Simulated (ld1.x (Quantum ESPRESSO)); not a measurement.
# Au: generating and testing a TM potential

Task: generate the file, and judge it by its errors in other configurations, its logarithmic derivatives, its ghosts and its cutoff.

Program: ld1.x (Quantum ESPRESSO) 7.5. Reference atom: LDA (PW92), scalar-relativistic, spherical and spin-unpolarised. All values are calculated.

**1. Settings**

The settings as typed:

| Property | Result |
| --- | --- |
| element | gold (Au, Z = 79) |
| type | norm-conserving Troullier–Martins (Kleinman–Bylander form) |
| frozen core | [Kr] 4d10 4f14 |
| valence charge | 19 |
| reference configuration | 5s2 5p6 5d10 6s0 6p0 (charge +1) |
| partial waves | 5s (bound): rc 0.90 bohr; 5p (bound): rc 1.15 bohr; 5d (bound): rc 1.70 bohr |
| local potential | all-electron potential smoothed inside 1.70 bohr (lloc = -1) |
| core correction | a·sin(br)/r model core inside 0.70 bohr |

**2. Generation**

Au.in

```
 &input
   title='Au', zed=79., rel=1, dft='PW', iswitch=3,
   config='[Xe] 4f14 5d10 6s0 6p0',
   nld=3, rlderiv=1.85, eminld=-11.0, emaxld=5.0, deld=0.04
 /
 &inputp
   pseudotype=2, tm=.true., lloc=-1, rcloc=1.70,
   nlcc=.true., rcore=0.70,
   file_pseudopw='Au.UPF', file_wfcaegen='ae.wfc', file_wfcncgen='nc.wfc', file_beta='beta', file_chi='chi'
 /
3
5S  1  0   2.00   0.00  0.90  0.90  0.0
5P  2  1   6.00   0.00  1.15  1.15  0.0
5D  3  2  10.00   0.00  1.70  1.70  0.0
 &test
   configts(1)='5s2 5p6 5d10 6s0 6p0'
 /
```

The run is started by

```
$ ld1.x < Au.in > Au.out
```

What the program wrote to Au.out (without the banner and most projector matrices):

```text
     Program LD1 v.7.5
     --------------------------- All-electron run ----------------------------

     Au
     scalar relativistic calculation

     atomic number is 79.00
     dft =PW   lsd =0 sic =0 latt =0  beta=0.20 tr2=1.0E-14
     Exchange-correlation= PW
                           (   1   4   0   0   0   0   0)
     mesh =1279 r(mesh) = 100.03820 a.u. xmin = -7.00 dx = 0.01250
     1 Ry =  13.60569312 eV, c = 137.03599908

     n l     nl                  e(Ry)          e(Ha)          e(eV)
     1 0     1S 1( 2.00)     -5933.7075     -2966.8538    -80732.2035
     2 0     2S 1( 2.00)     -1047.5396      -523.7698    -14252.5029
     2 1     2P 1( 6.00)      -905.9360      -452.9680    -12325.8871
     3 0     3S 1( 2.00)      -247.6996      -123.8498     -3370.1250
     3 1     3P 1( 6.00)      -206.6387      -103.3193     -2811.4625
     4 0     4S 1( 2.00)       -54.2054       -27.1027      -737.5019
     4 1     4P 1( 6.00)       -40.7389       -20.3695      -554.2815
     3 2     3D 1(10.00)      -162.7321       -81.3660     -2214.0828
     5 0     5S 1( 2.00)        -8.6249        -4.3124      -117.3475
     5 1     5P 1( 6.00)        -5.0474        -2.5237       -68.6733
     4 2     4D 1(10.00)       -24.5774       -12.2887      -334.3924
     4 3     4F 1(14.00)        -6.6230        -3.3115       -90.1109
     5 2     5D 1(10.00)        -1.1480        -0.5740       -15.6199
     6 0     6S 1( 0.00)        -0.9993        -0.4996       -13.5958
     6 1     6P 1( 0.00)        -0.5059        -0.2529        -6.8827

     final scf error:  8.5E-15 reached in  29 iterations

     Etot =  -38002.008095 Ry,  -19001.004048 Ha, -517043.660205 eV

     Ekin =   42519.941539 Ry,   21259.970770 Ha,  578513.276188 eV
     Encl =  -94540.106891 Ry,  -47270.053446 Ha,-1286283.682174 eV
     Eh   =   14721.332701 Ry,    7360.666351 Ha,  200293.935092 eV
     Exc  =    -703.175445 Ry,    -351.587722 Ha,   -9567.189310 eV

     normalization and overlap integrals

     s(1S/1S) =  1.000000  <r> =   0.0169  <r2> =    0.0004  r(max) =   0.0104
     s(2S/2S) =  1.000000  <r> =   0.0712  <r2> =    0.0060  r(max) =   0.0604
     s(2P/2P) =  1.000000  <r> =   0.0643  <r2> =    0.0050  r(max) =   0.0501
     s(3S/3S) =  1.000000  <r> =   0.1840  <r2> =    0.0387  r(max) =   0.1704
     s(3P/3P) =  1.000000  <r> =   0.1852  <r2> =    0.0398  r(max) =   0.1683
     s(4S/4S) =  1.000000  <r> =   0.4073  <r2> =    0.1872  r(max) =   0.3841
     s(4P/4P) =  1.000000  <r> =   0.4339  <r2> =    0.2140  r(max) =   0.4038
     s(3D/3D) =  1.000000  <r> =   0.1677  <r2> =    0.0329  r(max) =   0.1378
     s(5S/5S) =  1.000000  <r> =   0.9261  <r2> =    0.9630  r(max) =   0.8441
     s(5P/5P) =  1.000000  <r> =   1.0725  <r2> =    1.3027  r(max) =   0.9565
     s(4D/4D) =  1.000000  <r> =   0.4586  <r2> =    0.2431  r(max) =   0.4088
     s(4F/4F) =  1.000000  <r> =   0.4988  <r2> =    0.3017  r(max) =   0.3746
     s(5D/5D) =  1.000000  <r> =   1.5766  <r2> =    2.9625  r(max) =   1.2129
     s(6S/6S) =  1.000000  <r> =   2.6141  <r2> =    7.7347  r(max) =   2.2379
     s(6P/6P) =  1.000000  <r> =   3.5573  <r2> =   14.4503  r(max) =   2.9834

     ------------------------ End of All-electron run ------------------------

     --------------------- Generating NC pseudopotential ---------------------

      Generating local potential from pseudized AE potential:
      Matching radius rcloc =   1.7000

      Local pseudo, rcloc= 1.700 Estimated cut-off energy=     8.52 Ry

      Computing core charge for nlcc:

       r > 0.71 : true rho core
       r < 0.71 : rho core = a sin(br)/r    a=  65.06  b=   3.76

      Integrated core pseudo-charge :  16.38

      Wfc   5S  rcut= 0.910  Using Troullier-Martins method

      Wfc   5P  rcut= 1.139  Using Troullier-Martins method

      Wfc   5D  rcut= 1.700  Using Troullier-Martins method

     ------------------- End of pseudopotential generation -------------------

     [... the all-electron block is printed once more ...]


     Computing logarithmic derivative in   1.84379

       Warning: n=2, l=0 expected 1 nodes, found 2
       Setting wfc to zero for this iteration
       (This warning will only be printed once per wavefunction)

     Computing logarithmic derivative in   1.84379
     Computing the partial wave expansion
     R is outside the sphere for l=    0 j= 0.00
     R is outside the sphere for l=    1 j= 0.00
     R is outside the sphere for l=    2 j= 0.00

     ---------------------- Testing the pseudopotential ----------------------

     Au
     scalar relativistic calculation

     atomic number is 79.00   valence charge is 19.00
     dft =PW   lsd =0 sic =0 latt =0  beta=0.20 tr2=1.0E-14
     mesh =1279 r(mesh) = 100.03820 xmin = -7.00 dx = 0.01250

     n l     nl             e AE (Ry)        e PS (Ry)    De AE-PS (Ry)
     1 0     5S   1( 2.00)       -8.62488       -8.62512        0.00023
     2 1     5P   1( 6.00)       -5.04739       -5.04748        0.00009
     3 2     5D   1(10.00)       -1.14804       -1.14804        0.00001
     2 0     6S   1( 0.00)       -0.99927       -0.99927        0.00000
     3 1     6P   1( 0.00)       -0.50587       -0.53948        0.03362  !

     eps = 2.3E-17  iter =  6

     Etot =  -38002.008095 Ry,  -19001.004048 Ha, -517043.660205 eV
     Etotps =  -323.157860 Ry,    -161.578930 Ha,   -4396.786674 eV

     Ekin =      87.662788 Ry,      43.831394 Ha,    1192.712998 eV
     Encl =    -537.435582 Ry,    -268.717791 Ha,   -7312.183599 eV
     Ehrt =     220.616960 Ry,     110.308480 Ha,    3001.646655 eV
     Ecxc =     -80.767235 Ry,     -40.383618 Ha,   -1098.894215 eV
     (Ecc =     -49.239795 Ry,     -24.619898 Ha,    -669.941541 eV)
     Epseu=     -13.234792 Ry,      -6.617396 Ha,    -180.068513 eV

     ---------------------- End of pseudopotential test ----------------------
```

Run time: 2.5 s. Hardware: 1 thread of Neoverse-V2, shared host. (Generation and the later configuration tests together.)

All-electron and pseudo partial waves u(r) = r·R(r), from the program's wave files:

| r (bohr) | 5d AE | 5d PS |
| --- | --- | --- |
| 0.085 | 0.2618 | 0.0016 |
| 0.170 | 0.1051 | 0.0124 |
| 0.255 | -0.2623 | 0.0402 |
| 0.340 | -0.4162 | 0.0899 |
| 0.425 | -0.3404 | 0.1625 |
| 0.510 | -0.1397 | 0.2554 |
| 0.595 | 0.0977 | 0.3623 |
| 0.680 | 0.3211 | 0.4747 |
| 0.765 | 0.5077 | 0.5833 |
| 0.850 | 0.6509 | 0.6799 |
| 0.935 | 0.7528 | 0.7585 |
| 1.020 | 0.8188 | 0.8157 |
| 1.105 | 0.8557 | 0.8512 |
| 1.190 | 0.8700 | 0.8667 |
| 1.275 | 0.8673 | 0.8656 |
| 1.360 | 0.8520 | 0.8514 |
| 1.445 | 0.8279 | 0.8278 |
| 1.530 | 0.7978 | 0.7978 |
| 1.615 | 0.7638 | 0.7638 |
| 1.700 | 0.7275 | 0.7275 |
| 1.785 | 0.6901 | 0.6901 |
| 1.870 | 0.6525 | 0.6525 |
| 1.955 | 0.6153 | 0.6153 |
| 2.040 | 0.5788 | 0.5788 |
| 2.125 | 0.5435 | 0.5435 |
| 2.210 | 0.5096 | 0.5096 |

(Continued in part 2 of 2.)
